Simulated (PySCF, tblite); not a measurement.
# C4H13BrOSi2: geometry, infrared bands and NMR shifts

Aim: predict the infrared bands and NMR shifts of C4H13BrOSi2 (`CC(C)CO[SiH2][SiH2]Br`).

Programs: tblite 0.8.0 and PySCF 2.14.0, with density-fitted response routines of our own. Each step states its level of theory. These are calculated values for one molecule in the gas phase, unless marked as measured. Atoms count from 0, in the outputs and in this text.

## Step 1: Starting geometry

21 atoms, charge 0, multiplicity 1; geometry from: force field or distance geometry start.

Bonds of the start (Å): C0–C1 1.52, C1–C2 1.52, C1–C3 1.54, C3–O4 1.42, O4–Si5 1.66, Si5–Si6 2.32, Si6–Br7 2.22, C0–H8 1.10, C0–H9 1.08, C0–H10 1.10, C1–H11 1.10, C2–H12 1.10, C2–H13 1.09, C2–H14 1.10, C3–H15 1.10, C3–H16 1.11, Si5–H17 1.49, Si5–H18 1.48, Si6–H19 1.50, Si6–H20 1.48.

## Step 2: Relaxing the molecule with GFN2-xTB

The job: settings as JSON, then the geometry in Å.

```
{"job": {"kind": "relax", "xc": "GFN2-xTB", "basis": "xTB"}, "charge": 0, "multiplicity": 1}
C     -1.232000     0.785500    -1.468500
C     -1.574700    -0.369100    -0.537100
C     -2.880800    -0.117000     0.198300
C     -0.441000    -0.598800     0.478300
O      0.744600    -0.978200    -0.206100
Si     2.174400    -1.092000     0.628500
Si     3.443900     0.843000     0.412900
Br     2.289000     2.598900     1.135200
H     -1.088100     1.716600    -0.909200
H     -0.333400     0.587400    -2.036000
H     -2.055800     0.946600    -2.186400
H     -1.681200    -1.278500    -1.141900
H     -3.710700     0.026400    -0.512700
H     -3.149100    -0.958900     0.837500
H     -2.835100     0.793500     0.821100
H     -0.280400     0.307300     1.088200
H     -0.720900    -1.414400     1.173900
H      1.865800    -1.358800     2.062000
H      2.938300    -2.257200     0.121400
H      4.693600     0.747200     1.234200
H      3.824500     1.087400    -0.997100
```

On the command line:

```console
OMP_NUM_THREADS=1 python probes_run.py task.json out
```

One launch serves the whole session: the jobs run in the order shown.

Output:

```text
step      E/eV     max force
  0    -731.92496    1.155
  1    -731.98231    0.685
  2    -732.02049    0.360
  3    -732.03702    0.329
  4    -732.05033    0.271
  5    -732.05984    0.308
  6    -732.07097    0.272
  7    -732.07874    0.270
  8    -732.08537    0.302
  9    -732.09043    0.213
 10    -732.09426    0.161
 11    -732.09733    0.153
 12    -732.10002    0.162
 13    -732.10305    0.165
 14    -732.10664    0.128
 15    -732.10963    0.115
 16    -732.11134    0.098
 17    -732.11250    0.091
 18    -732.11389    0.121
 19    -732.11585    0.141
 20    -732.11840    0.133
 21    -732.12115    0.101
 22    -732.12381    0.102
 23    -732.12645    0.117
 24    -732.12932    0.137
 25    -732.13250    0.147
 26    -732.13615    0.144
 27    -732.14012    0.132
 28    -732.14371    0.138
 29    -732.14662    0.133
 30    -732.14904    0.113
 31    -732.15129    0.097
 32    -732.15333    0.093
 33    -732.15512    0.121
 34    -732.15690    0.136
 35    -732.15904    0.117
 36    -732.16130    0.133
 37    -732.16289    0.127
 38    -732.16358    0.107
 39    -732.16429    0.076
 40    -732.16492    0.065
 41    -732.16574    0.079
 42    -732.16656    0.078
 43    -732.16717    0.056
 44    -732.16755    0.041
 45    -732.16789    0.044
 46    -732.16832    0.057
 47    -732.16881    0.052
 48    -732.16927    0.049
 49    -732.16973    0.052
 50    -732.17027    0.057
 51    -732.17093    0.076
 52    -732.17161    0.064
 53    -732.17209    0.049
 54    -732.17240    0.051
 55    -732.17270    0.048
 56    -732.17313    0.065
 57    -732.17372    0.071
 58    -732.17438    0.054
 59    -732.17499    0.058
 60    -732.17556    0.051
 61    -732.17619    0.055
 62    -732.17691    0.066
 63    -732.17758    0.055
 64    -732.17807    0.054
 65    -732.17846    0.044
 66    -732.17881    0.048
 67    -732.17918    0.041
 68    -732.17953    0.044
 69    -732.17982    0.039
 70    -732.18007    0.032
 71    -732.18032    0.036
 72    -732.18067    0.045
 73    -732.18116    0.045
 74    -732.18180    0.054
 75    -732.18241    0.053
 76    -732.18288    0.050
 77    -732.18329    0.049
 78    -732.18380    0.066
 79    -732.18452    0.078
 80    -732.18530    0.062
 81    -732.18596    0.048
 82    -732.18650    0.046
 83    -732.18714    0.055
 84    -732.18801    0.077
 85    -732.18896    0.069
 86    -732.18979    0.059
 87    -732.19047    0.075
 88    -732.19113    0.075
 89    -732.19205    0.070
 90    -732.19326    0.051
 91    -732.19389    0.050
 92    -732.19434    0.048
 93    -732.19470    0.055
 94    -732.19513    0.046
 95    -732.19558    0.052
 96    -732.19601    0.042
 97    -732.19636    0.045
 98    -732.19662    0.038
 99    -732.19685    0.026
100    -732.19706    0.030
101    -732.19724    0.032
102    -732.19743    0.030
103    -732.19760    0.028
104    -732.19774    0.025
105    -732.19783    0.018
106    -732.19789    0.017
107    -732.19794    0.018
108    -732.19800    0.016
109    -732.19806    0.014
110    -732.19810    0.014
111    -732.19814    0.014
112    -732.19817    0.015
113    -732.19822    0.015
114    -732.19827    0.017
115    -732.19832    0.018
116    -732.19837    0.015
117    -732.19844    0.016
118    -732.19852    0.021
119    -732.19861    0.028
120    -732.19870    0.026
121    -732.19877    0.024
122    -732.19884    0.020
123    -732.19894    0.030
124    -732.19910    0.045
125    -732.19932    0.051
126    -732.19956    0.041
127    -732.19979    0.040
128    -732.20001    0.031
129    -732.20023    0.050
130    -732.20045    0.051
131    -732.20067    0.037
132    -732.20090    0.034
133    -732.20116    0.036
134    -732.20146    0.048
135    -732.20191    0.074
136    -732.20236    0.057
137    -732.20303    0.064
138    -732.20344    0.051
139    -732.20374    0.037
140    -732.20393    0.041
141    -732.20419    0.036
142    -732.20437    0.033
143    -732.20451    0.029
144    -732.20459    0.019
145    -732.20466    0.018
146    -732.20475    0.020
147    -732.20483    0.023
148    -732.20491    0.021
149    -732.20498    0.018
150    -732.20505    0.017
151    -732.20513    0.019
152    -732.20522    0.024
153    -732.20533    0.030
154    -732.20543    0.029
155    -732.20553    0.027
156    -732.20562    0.024
157    -732.20571    0.019
158    -732.20577    0.020
159    -732.20583    0.018
160    -732.20589    0.019
161    -732.20595    0.017
162    -732.20600    0.020
163    -732.20605    0.020
164    -732.20609    0.018
165    -732.20614    0.016
166    -732.20618    0.013
167    -732.20621    0.010
```

Relaxation path: (not every step is listed)

| step | energy from step 0 (eV) | largest force (eV/Å) |
| --- | --- | --- |
| 0 | 0.0000 | 1.1553 |
| 1 | -0.0573 | 0.6850 |
| 2 | -0.0955 | 0.3603 |
| 3 | -0.1121 | 0.3291 |
| 4 | -0.1254 | 0.2710 |
| 5 | -0.1349 | 0.3081 |
| 6 | -0.1460 | 0.2719 |
| 7 | -0.1538 | 0.2702 |
| 8 | -0.1604 | 0.3018 |
| 23 | -0.2015 | 0.1172 |
| 38 | -0.2386 | 0.1074 |
| 53 | -0.2471 | 0.0491 |
| 68 | -0.2546 | 0.0441 |
| 83 | -0.2622 | 0.0553 |
| 98 | -0.2717 | 0.0384 |
| 113 | -0.2733 | 0.0152 |
| 128 | -0.2750 | 0.0307 |
| 143 | -0.2795 | 0.0292 |
| 158 | -0.2808 | 0.0197 |
| 162 | -0.2810 | 0.0202 |
| 163 | -0.2811 | 0.0203 |
| 164 | -0.2811 | 0.0176 |
| 165 | -0.2812 | 0.0164 |
| 166 | -0.2812 | 0.0134 |
| 167 | -0.2812 | 0.0100 |

Close pairs (by a distance rule), those that changed most:

| bond | before (Å) | after (Å) | change (Å) |
| --- | --- | --- | --- |
| O4–Si5 | 1.659 | 1.611 | -0.048 |
| Si6–H19 | 1.498 | 1.463 | -0.035 |
| Si5–H18 | 1.483 | 1.457 | -0.026 |
| Si6–Br7 | 2.222 | 2.243 | +0.021 |
| Si5–H17 | 1.490 | 1.471 | -0.020 |
| C3–O4 | 1.421 | 1.402 | -0.018 |
| C0–H10 | 1.105 | 1.087 | -0.017 |
| C2–H14 | 1.104 | 1.088 | -0.016 |

The end geometry stands in the next job.

## Step 3: Harmonic vibrations with GFN2-xTB

The job: settings as JSON, then the geometry in Å.

```
{"job": {"kind": "ir", "xc": "GFN2-xTB", "basis": "xTB"}, "charge": 0, "multiplicity": 1}
C     -0.761881     0.614358    -1.350429
C     -1.460977    -0.399381    -0.448949
C     -2.768538     0.171850     0.089822
C     -0.557316    -0.795825     0.721649
O      0.605139    -1.430655     0.261064
Si     2.169834    -1.238617     0.593328
Si     2.909039     0.919727     0.227757
Br     1.680631     2.440354     1.328551
H     -0.548585     1.527731    -0.798439
H      0.170333     0.204033    -1.733277
H     -1.396500     0.864494    -2.197259
H     -1.668635    -1.304501    -1.030120
H     -3.430098     0.434584    -0.731276
H     -3.276519    -0.551089     0.723535
H     -2.572317     1.066974     0.675620
H     -0.312311     0.093732     1.311277
H     -1.084369    -1.502311     1.373992
H      2.482536    -1.638076     1.973782
H      2.739503    -2.151079    -0.389100
H      4.249535     1.229743     0.726018
H      2.822575     1.460897    -1.131084
```

Output:

```text
mode    cm-1     km/mol
  1      31.2      6.54
  2      37.5      1.53
  3      54.2      1.34
  4      76.6      4.26
  5      93.4      0.44
  6     133.0      1.78
  7     206.6      0.65
  8     235.5     18.96
  9     245.5      0.76
 10     269.3      2.83
 11     334.3      5.62
 12     355.2     19.17
 13     376.9     48.19
 14     416.6      2.01
 15     438.4      1.09
 16     457.2     18.54
 17     490.5      1.49
 18     626.0     19.94
 19     633.5     44.95
 20     694.6    916.01
 21     738.1    153.87
 22     769.8    175.08
 23     814.9    200.98
 24     828.1     61.95
 25     873.2      5.19
 26     920.2      3.38
 27     951.2      2.19
 28     983.4      2.45
 29     992.2      2.42
 30    1144.4    138.23
 31    1156.6      7.60
 32    1169.1     86.13
 33    1186.9      7.04
 34    1253.3     15.24
 35    1293.8      6.01
 36    1336.8      4.88
 37    1360.3      2.79
 38    1406.2      3.36
 39    1420.6      5.38
 40    1482.7      0.95
 41    1494.8      1.58
 42    1496.5      3.27
 43    1504.7      7.27
 44    1507.1     11.25
 45    2176.0    198.16
 46    2232.7    408.13
 47    2257.4    194.19
 48    2304.1    329.58
 49    2911.0     41.93
 50    2933.4     15.47
 51    2942.7     60.00
 52    3026.7     46.49
 53    3030.4     16.47
 54    3037.4     24.13
 55    3039.6     33.69
 56    3040.8     44.81
 57    3048.1     34.12
```

Which atoms move in the most intense modes:

| cm⁻¹ | km/mol | atoms |
| --- | --- | --- |
| 695 | 916.0 | H20 38 %, H19 28 %, H17 15 %, H18 10 % |
| 738 | 153.9 | H17 39 %, H18 36 % |
| 770 | 175.1 | H17 35 %, H18 29 %, H20 17 %, H19 13 % |
| 815 | 201.0 | H20 30 %, H19 29 % |
| 2176 | 198.2 | H17 95 % |
| 2233 | 408.1 | H20 77 %, H19 17 % |
| 2257 | 194.2 | H19 80 %, H20 18 % |
| 2304 | 329.6 | H18 97 % |

## Step 4: Nuclear shieldings: PBE0/pcSseg-1

Same as in step 3 but for these lines:

```diff
@@ -1,2 +1,2 @@
-{"job": {"kind": "ir", "xc": "GFN2-xTB", "basis": "xTB"}, "charge": 0, "multiplicity": 1}
+{"job": {"kind": "nmr", "xc": "PBE0", "basis": "pcSseg-1"}, "charge": 0, "multiplicity": 1}
 C     -0.761881     0.614358    -1.350429
```

With the program's defaults for keys left out, this is: GIAO PBE0/pcSseg-1 NMR shielding, non-relativistic, gas phase.

Output:

```text
coarse grid: 78192 points
cycle   1  E = -3387.4252816583  dE = -5.357e-01  |g| = 9.821e-01  |ddm| = 4.030e+00
cycle   2  E = -3387.2657471084  dE =  1.595e-01  |g| = 1.201e+00  |ddm| = 1.835e+00
cycle   3  E = -3387.5243123217  dE = -2.586e-01  |g| = 2.996e-01  |ddm| = 1.507e+00
cycle   4  E = -3387.5386382762  dE = -1.433e-02  |g| = 6.165e-02  |ddm| = 2.631e-01
cycle   5  E = -3387.5393801209  dE = -7.418e-04  |g| = 1.897e-02  |ddm| = 6.582e-02
cycle   6  E = -3387.5394633040  dE = -8.318e-05  |g| = 3.521e-03  |ddm| = 1.759e-02
cycle   7  E = -3387.5394649248  dE = -1.621e-06  |g| = 9.402e-04  |ddm| = 3.586e-03
final grid: 162808 points
cycle   8  E = -3387.5395301920  dE = -7.921e-08  |g| = 1.074e-03  |ddm| = 3.118e-03
cycle   9  E = -3387.5395300983  dE =  9.374e-08  |g| = 1.274e-03  |ddm| = 2.027e-03
cycle  10  E = -3387.5395304375  dE = -3.391e-07  |g| = 8.438e-05  |ddm| = 1.091e-03
cycle  11  E = -3387.5395304389  dE = -1.418e-09  |g| = 1.742e-05  |ddm| = 8.936e-05
cycle  12  E = -3387.5395304389  dE = -4.911e-11  |g| = 7.326e-06  |ddm| = 2.404e-05
converged SCF energy = -3387.5395304389

GIAO shielding tensors (ppm)
atom      isotropic    diamagn.    paramagn.     s11        s22        s33       span
  0 C      166.380     250.580     -84.200    151.641    161.653    185.846     34.205
  1 C      151.872     247.998     -96.126    142.701    151.650    161.265     18.564
  2 C      167.277     247.613     -80.337    152.949    158.844    190.037     37.088
  3 C      113.163     246.313    -133.149     82.569    105.823    151.098     68.529
  4 O      327.663     399.519     -71.857    270.480    345.994    366.514     96.034
  5 Si     387.745     880.182    -492.437    339.507    350.208    473.521    134.014
  6 Si     393.508     878.506    -484.999    342.682    388.680    449.161    106.478
  7 Br    2878.486    3127.246    -248.761   2762.548   2907.904   2965.005    202.457
  8 H       30.740      33.196      -2.456     26.060     29.091     37.068     11.008
  9 H       30.050      33.525      -3.475     26.247     29.353     34.550      8.303
 10 H       30.686      31.401      -0.715     26.013     28.388     37.657     11.643
 11 H       29.964      32.510      -2.546     26.400     27.943     35.550      9.150
 12 H       30.635      29.009       1.626     26.190     27.946     37.770     11.580
 13 H       30.827      29.316       1.511     26.141     28.088     38.252     12.111
 14 H       31.186      30.550       0.635     26.825     30.671     36.061      9.236
 15 H       27.989      33.428      -5.439     23.524     29.510     30.932      7.408
 16 H       27.773      31.287      -3.514     22.504     28.831     31.985      9.481
 17 H       26.182      28.347      -2.165     22.248     24.620     31.678      9.430
 18 H       26.423      28.968      -2.545     22.485     24.829     31.954      9.469
 19 H       26.545      27.157      -0.611     21.360     25.005     33.270     11.910
 20 H       26.222      28.931      -2.709     22.505     23.907     32.255      9.750
```

Run time: 1.9 min. Hardware: 1 thread of Arm Neoverse N1, shared host; peak memory 1.1 GiB.

The references, computed at this level on geometries of the same kind, shield at (ppm): 1H TMS 31.72, 13C TMS 186.9, 29Si TMS 349.2, 17O H2O 336.1, 79Br HBr 2622. Their shielding less the atom's gives the shift. The references are single molecules in the gas phase, so shifts against H2O, NH3, PH3, H3PO4 or CFCl3 are not on the usual liquid scales and can be off by tens of ppm. Atoms listed in one row are averaged.

| atoms | environment | σ (ppm) | δ (ppm) | δ scaled to CDCl3 |
| --- | --- | --- | --- | --- |
| C3 | sp3 CH2 bonded to O | 113.2 | 73.8 | 70.1 |
| C1 | sp3 CH | 151.9 | 35.1 | 32.3 |
| C0, C2 | methyl carbon | 166.8 | 20.1 | 17.7 |
| H17, H18 | hydrogen on a silicon bonded to O, Si | 26.30 | 5.41 | – |
| H19, H20 | hydrogen on a silicon bonded to Br, Si | 26.38 | 5.33 | – |
| H15, H16 | hydrogen on an sp3 CH2 bonded to O | 27.88 | 3.84 | 3.72 |
| H11 | hydrogen on an sp3 CH | 29.96 | 1.75 | 1.76 |
| H8, H9, H10, H12, H13, H14 | hydrogen on a methyl carbon | 30.69 | 1.03 | 1.08 |
| O4 | oxygen bonded to C, Si | 327.7 | 8.4 | – |
| Si5 | silicon bonded to O, Si, 2 H | 387.7 | -38.6 | – |
| Si6 | silicon bonded to Br, Si, 2 H | 393.5 | -44.3 | – |
| Br7 | bromine bonded to Si | 2878 | -256 | – |

The scaled column applies a straight-line fit of computed shieldings to shifts measured in CDCl3, with any fitted terms for Cl, Br or S neighbours (root-mean-square error 0.16 ppm for H, 1.9 ppm for C).

Charges from the same density, by scheme (e):

| atoms | Mulliken | IAO | Hirshfeld | ESP fit |
| --- | --- | --- | --- | --- |
| C0, C2 | -0.24 | -0.42 | -0.12 | -0.60 |
| C1 | -0.39 | -0.10 | -0.02 | 0.47 |
| C3 | 0.16 | -0.05 | 0.01 | -0.04 |
| O4 | -0.64 | -0.64 | -0.21 | -0.48 |
| Si5 | 0.59 | 0.76 | 0.32 | 0.66 |
| Si6 | 0.35 | 0.37 | 0.23 | 0.03 |
| Br7 | -0.39 | -0.28 | -0.11 | -0.16 |

Mayer bond orders: C0–C1 1.03, C1–C2 1.03, C1–C3 1.00, C3–O4 0.86, O4–Si5 0.99, Si5–Si6 0.86, Si6–Br7 0.86.

## Step 5: Results

| quantity | value |
| --- | --- |
| strongest single infrared mode (GFN2-xTB) | 695 cm⁻¹, 916 km/mol |
| zero-point energy (GFN2-xTB) | 100.5 kcal/mol |
| 13C shifts against TMS (PBE0/pcSseg-1, means over atoms taken as alike) | 73.8, 35.1, 20.1 ppm |
| 1H shifts against TMS (PBE0/pcSseg-1, means over atoms taken as alike) | 5.41, 5.33, 3.84, 1.75, 1.03 ppm |
| 17O shifts against H2O (PBE0/pcSseg-1) | 8.4 ppm |
| 29Si shifts against TMS (PBE0/pcSseg-1) | -38.6, -44.3 ppm |
| 79Br shifts against HBr (PBE0/pcSseg-1) | -256 ppm |

**Reading.** Over 167 steps the energy fell by 0.281 eV; of the close pairs, O4–Si5 changed most, 1.659 to 1.611 Å. No mode is imaginary among the 57: a minimum at this level. The strongest single mode, at 695 cm⁻¹, is carried by H20, H19, H17, H18. Unscaled tight-binding wavenumbers are off by several per cent, some by more. Its intensities can rank the bands wrongly. C3 (sp3 CH2 bonded to O) lies farthest downfield among carbon, at 73.8 ppm; pulled downfield by the heteroatom. At PBE0/pcSseg-1: The widest tensor belongs to Br7: span 202 ppm, with a paramagnetic part of -249 ppm. Spin-orbit coupling is left out, which matters for shieldings and couplings at and beside the heavy atoms.
